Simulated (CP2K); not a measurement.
# GFN2-xTB run of C8H10O (2,4-Dimethylphenol)

What is the energy change on altering one bond length of C8H10O (2,4-Dimethylphenol) at GFN2-xTB? 

Program for the calculation: CP2K 2026.2.

2 further runs of the same task are left out: 2 set aside as unsound or not needed.

## 1. The system as given

The species is C8H10O (19 atoms), meant as a singlet with charge 0. As SMILES, `Cc1ccc(O)c(C)c1`. The coordinates come from a GFN2-xTB relaxation. This is one conformer, not always the lowest.

Some bond lengths: C1–C2 1.500 Å, C2–C3 1.388 Å, C3–C4 1.380 Å, C4–C5 1.389 Å, C5–O6 1.365 Å, C5–C7 1.397 Å, C7–C8 1.504 Å, C2–C9 1.388 Å, C7–C9 1.386 Å, C1–H10 1.087 Å, C1–H11 1.088 Å, C1–H12 1.091 Å, C3–H13 1.080 Å, C4–H14 1.079 Å, O6–H15 0.964 Å, C8–H16 1.092 Å. Some angles: C1–C2–C3 121.0°, C1–C2–C9 120.7°, C3–C2–C9 118.3°, C2–C3–C4 120.7°, C3–C4–C5 120.3°, C4–C5–O6 117.8°, C4–C5–C7 120.0°, O6–C5–C7 122.2°, C5–C7–C8 120.6°, C5–C7–C9 118.5°.

## 2. Energy and forces at GFN2-xTB

job.inp

```
&GLOBAL
 PROJECT_NAME job
 RUN_TYPE ENERGY_FORCE
 PRINT_LEVEL MEDIUM
&END GLOBAL

&FORCE_EVAL
 METHOD QS
 &DFT
  &QS
   METHOD XTB
   EPS_DEFAULT 1.0E-10
   &XTB
    GFN_TYPE TBLITE
    &TBLITE
     METHOD GFN2
    &END TBLITE
    CHECK_ATOMIC_CHARGES F
   &END XTB
  &END QS
  &POISSON
   PERIODIC NONE
   POISSON_SOLVER ANALYTIC
  &END POISSON
  ! self-consistent field
  &SCF
   SCF_GUESS ATOMIC
   EPS_SCF 1.0E-06
   MAX_SCF 150
   ADDED_MOS 4
   &DIAGONALIZATION
    ALGORITHM STANDARD
   &END DIAGONALIZATION
   &MIXING
    METHOD DIRECT_P_MIXING
    ALPHA 0.4
   &END MIXING
   &SMEAR ON
    METHOD FERMI_DIRAC
    ELECTRONIC_TEMPERATURE [K] 300
   &END SMEAR
  &END SCF
  &PRINT
   &MOMENTS
    PERIODIC F
    REFERENCE COM
    MAX_MOMENT 1
   &END MOMENTS
   &MO ON
    ENERGIES T
    OCCUPATION_NUMBERS T
    NDIGITS 6
    &EACH
     QS_SCF 0
    &END EACH
    ADD_LAST NUMERIC
   &END MO
   &HIRSHFELD OFF
   &END HIRSHFELD
  &END PRINT
 &END DFT
 ! structure
 &SUBSYS
  ! box in angstrom
  &CELL
   ABC 16.2 14.7 13.9
   PERIODIC NONE
  &END CELL
  &COORD
   C      2.596410    -1.028590    -0.591800
   C      1.302390    -0.283540    -0.453310
   C      1.110150     0.937870    -1.084690
   C     -0.075310     1.629470    -0.936320
   C     -1.096150     1.111440    -0.149670
   O     -2.246660     1.838000    -0.040950
   C     -0.925870    -0.115990     0.495990
   C     -2.023460    -0.690340     1.349550
   C      0.274460    -0.789360     0.329900
   H      3.069430    -0.807900    -1.545840
   H      2.436370    -2.101900    -0.517650
   H      3.284840    -0.735100     0.201680
   H      1.894700     1.353080    -1.700150
   H     -0.235730     2.577900    -1.424080
   H     -2.868310     1.371420     0.529240
   H     -2.265070    -0.023820     2.180050
   H     -2.929770    -0.858370     0.764150
   H     -1.713070    -1.644480     1.766410
   H      0.410630    -1.739800     0.827470
  &END COORD
  &TOPOLOGY
   &CENTER_COORDINATES
   &END CENTER_COORDINATES
  &END TOPOLOGY
 &END SUBSYS
 ! extra output
 &PRINT
  &FORCES ON
  &END FORCES
 &END PRINT
&END FORCE_EVAL
```

On the command line:

```bash
$ OMP_NUM_THREADS=1 cp2k.psmp -i job.inp -o job.out
```

Standard output, cut to the lines that bear on the results:

```text
CP2K| version string:                                       CP2K version 2026.2
[...]
 GLOBAL| Method name                                                        CP2K
[...]
 GLOBAL| Run type                                                   ENERGY_FORCE
[...]
                             - Atoms:                                         19
[...]
                             - Spherical basis functions:                     46
[...]
 Number of electrons:                                                         48
[...]
  *** SCF run converged in    14 steps ***
[...]
  Fermi energy:                                                -0.24658936761770
[...]
 TB_DIPOLE| Moment [Debye]         -0.15545925      -1.14255022       0.78703885
 TB_DIPOLE| Derivative [a.u.]       0.00000000       0.00000000       0.00000000
[...]
 ENERGY| Total FORCE_EVAL ( QS ) energy [hartree]            -26.293773581389914
 FORCES| Atomic forces [hartree/bohr]
 FORCES|   Atom     x               y               z               |f|
 FORCES|      1  9.31629858E-06 -6.17873551E-05 -4.16543596E-05   7.50969796E-05
 FORCES|      2  5.01375315E-05  6.70255304E-05 -3.98982663E-05   9.27257539E-05
 FORCES|      3  2.94668628E-05 -2.73260211E-05 -1.53836291E-06   4.02165886E-05
 FORCES|      4 -1.88678354E-04  2.97943141E-05  6.13039743E-05   2.00612561E-04
 FORCES|      5 -7.22489974E-05 -9.66487293E-05  4.97246610E-05   1.30512208E-04
 FORCES|      6  1.23823367E-04  8.67596189E-05 -6.80035118E-05   1.65782796E-04
 FORCES|      7  6.41684932E-05 -1.88368115E-05  2.65801473E-06   6.69289625E-05
 FORCES|      8 -1.02744439E-05  9.34905710E-05 -3.19262032E-05   9.93243853E-05
 FORCES|      9 -3.84601539E-05  1.26636857E-05  3.25660522E-05   5.19624878E-05
 FORCES|     10 -6.84538536E-06  1.43912700E-05  1.43677656E-05   2.14569486E-05
 FORCES|     11  1.63549413E-06  5.39420892E-06  2.35578090E-06   6.10917625E-06
 FORCES|     12  6.44291543E-06  1.97389481E-05  1.69325273E-05   2.67926802E-05
 FORCES|     13  1.23984595E-05  2.54155454E-07 -1.43377942E-05   1.89567596E-05
[...]
```

It took 0.92 s on 1 thread of Intel Xeon 6975P-C (Granite Rapids), shared host; peak memory 0.19 GiB.

## 3. The distorted shape at the same level

mol.inp

```
&GLOBAL
  PROJECT_NAME mol
  RUN_TYPE ENERGY_FORCE
  PRINT_LEVEL MEDIUM
&END GLOBAL

&FORCE_EVAL
  METHOD QS
  &DFT
    ! Quickstep
    &QS
      METHOD XTB
      EPS_DEFAULT 1.0E-10
      &XTB
        GFN_TYPE TBLITE
        &TBLITE
          METHOD GFN2
        &END TBLITE
        CHECK_ATOMIC_CHARGES F
      &END XTB
    &END QS
    &POISSON
      PERIODIC NONE
      POISSON_SOLVER ANALYTIC
    &END POISSON
    &SCF
      SCF_GUESS ATOMIC
      EPS_SCF 1.0E-06
      MAX_SCF 150
      ADDED_MOS 4
      &DIAGONALIZATION
        ALGORITHM STANDARD
      &END DIAGONALIZATION
      &MIXING
        METHOD DIRECT_P_MIXING
        ALPHA 0.4
      &END MIXING
      &SMEAR ON
        METHOD FERMI_DIRAC
        ELECTRONIC_TEMPERATURE [K] 300
      &END SMEAR
    &END SCF
    &PRINT
      &MOMENTS
        PERIODIC F
        REFERENCE COM
        MAX_MOMENT 1
      &END MOMENTS
      &MO ON
        ENERGIES T
        OCCUPATION_NUMBERS T
        NDIGITS 6
        &EACH
          QS_SCF 0
        &END EACH
        ADD_LAST NUMERIC
      &END MO
      &HIRSHFELD OFF
      &END HIRSHFELD
    &END PRINT
  &END DFT
  ! structure
  &SUBSYS
    ! box in angstrom
    &CELL
      ABC 16.7 14.9 13.9
      PERIODIC NONE
    &END CELL
    &COORD
      C      3.049278    -1.289335    -0.640267
      C      1.302390    -0.283540    -0.453310
      C      1.110150     0.937870    -1.084690
      C     -0.075310     1.629470    -0.936320
      C     -1.096150     1.111440    -0.149670
      O     -2.246660     1.838000    -0.040950
      C     -0.925870    -0.115990     0.495990
      C     -2.023460    -0.690340     1.349550
      C      0.274460    -0.789360     0.329900
      H      3.522298    -1.068645    -1.594307
      H      2.889238    -2.362645    -0.566117
      H      3.737708    -0.995845     0.153213
      H      1.894700     1.353080    -1.700150
      H     -0.235730     2.577900    -1.424080
      H     -2.868310     1.371420     0.529240
      H     -2.265070    -0.023820     2.180050
      H     -2.929770    -0.858370     0.764150
      H     -1.713070    -1.644480     1.766410
      H      0.410630    -1.739800     0.827470
    &END COORD
    &TOPOLOGY
      &CENTER_COORDINATES
      &END CENTER_COORDINATES
    &END TOPOLOGY
  &END SUBSYS
  ! extra output
  &PRINT
    &FORCES ON
    &END FORCES
  &END PRINT
&END FORCE_EVAL
```

On the command line:

```bash
$ OMP_NUM_THREADS=1 cp2k.psmp -i mol.inp -o mol.out
```

Standard output, cut to the lines that bear on the results:

```text
CP2K| version string:                                       CP2K version 2026.2
[...]
 GLOBAL| Method name                                                        CP2K
[...]
 GLOBAL| Run type                                                   ENERGY_FORCE
[...]
                             - Atoms:                                         19
[...]
                             - Spherical basis functions:                     46
[...]
 Number of electrons:                                                         48
[...]
  *** SCF run converged in    14 steps ***
[...]
  Fermi energy:                                                -0.25064514812237
[...]
 TB_DIPOLE| Moment [Debye]         -0.81662484      -0.80582523       0.86238971
 TB_DIPOLE| Derivative [a.u.]       0.00000000       0.00000000       0.00000000
[...]
 ENERGY| Total FORCE_EVAL ( QS ) energy [hartree]            -26.216437585471109
 FORCES| Atomic forces [hartree/bohr]
 FORCES|   Atom     x               y               z               |f|
 FORCES|      1 -5.57550805E-02  3.37490965E-02  8.18945251E-03   6.56863582E-02
 FORCES|      2  5.77043645E-02 -3.26061900E-02 -5.53147966E-03   6.65098081E-02
 FORCES|      3  1.52682783E-02 -1.02339377E-02 -1.13571509E-03   1.84158533E-02
 FORCES|      4 -1.28376211E-03 -1.64756197E-03  1.32001810E-03   2.47082039E-03
 FORCES|      5 -8.74884731E-04  3.54049487E-04  2.30215196E-05   9.44089150E-04
 FORCES|      6  9.92004023E-04 -4.24534165E-04 -7.19953373E-05   1.08142710E-03
 FORCES|      7  1.38753007E-04  1.60266986E-03 -1.25056751E-03   2.03757753E-03
 FORCES|      8  5.91983882E-04 -2.96081735E-04 -3.19711763E-05   6.62669953E-04
 FORCES|      9  1.62959905E-02 -8.07618466E-03 -2.85846078E-03   1.84107268E-02
 FORCES|     10 -1.10527823E-02  5.34529049E-03  1.03543368E-03   1.23210490E-02
 FORCES|     11 -1.06063254E-02  6.31540613E-03  2.55893887E-04   1.23468204E-02
 FORCES|     12 -1.14881015E-02  5.64523706E-03 -1.43985191E-05   1.28002103E-02
 FORCES|     13 -1.24462322E-04  7.07894201E-04 -2.40570635E-04   7.57944127E-04
[...]
```

Wall time 0.95 s (1 thread of Intel Xeon 6975P-C (Granite Rapids), shared host); peak memory 0.19 GiB.

## 4. Results

Level: GFN2-xTB.

| quantity | value |
| --- | --- |
| first shape: total energy | -26.29377 Eh |
| first shape: dipole moment (from atomic charges alone) | 1.40 D |
| first shape: HOMO energy | -10.02 eV |
| first shape: LUMO energy | -5.83 eV |
| first shape: HOMO–LUMO gap | 4.19 eV |
| first shape: largest force on an atom | 0.010 eV/Å |
| distorted shape: total energy | -26.21644 Eh |
| distorted shape: dipole moment (from atomic charges alone) | 1.44 D |
| distorted shape: HOMO energy | -10.24 eV |
| distorted shape: LUMO energy | -5.94 eV |
| distorted shape: HOMO–LUMO gap | 4.29 eV |
| distorted shape: largest force on an atom | 3.420 eV/Å |
| energy change with the C1–C2 bond stretched from 1.500 to 2.024 Å | 2.104 eV |

What this shows: With the C1–C2 bond stretched from 1.500 to 2.024 Å the energy rises by 2.10 eV (49 kcal/mol). The dipole (first shape) comes from point charges on the atoms alone, without atomic dipoles, so it is partial. The dipole (distorted shape) comes from point charges on the atoms alone, without atomic dipoles, so it is partial.
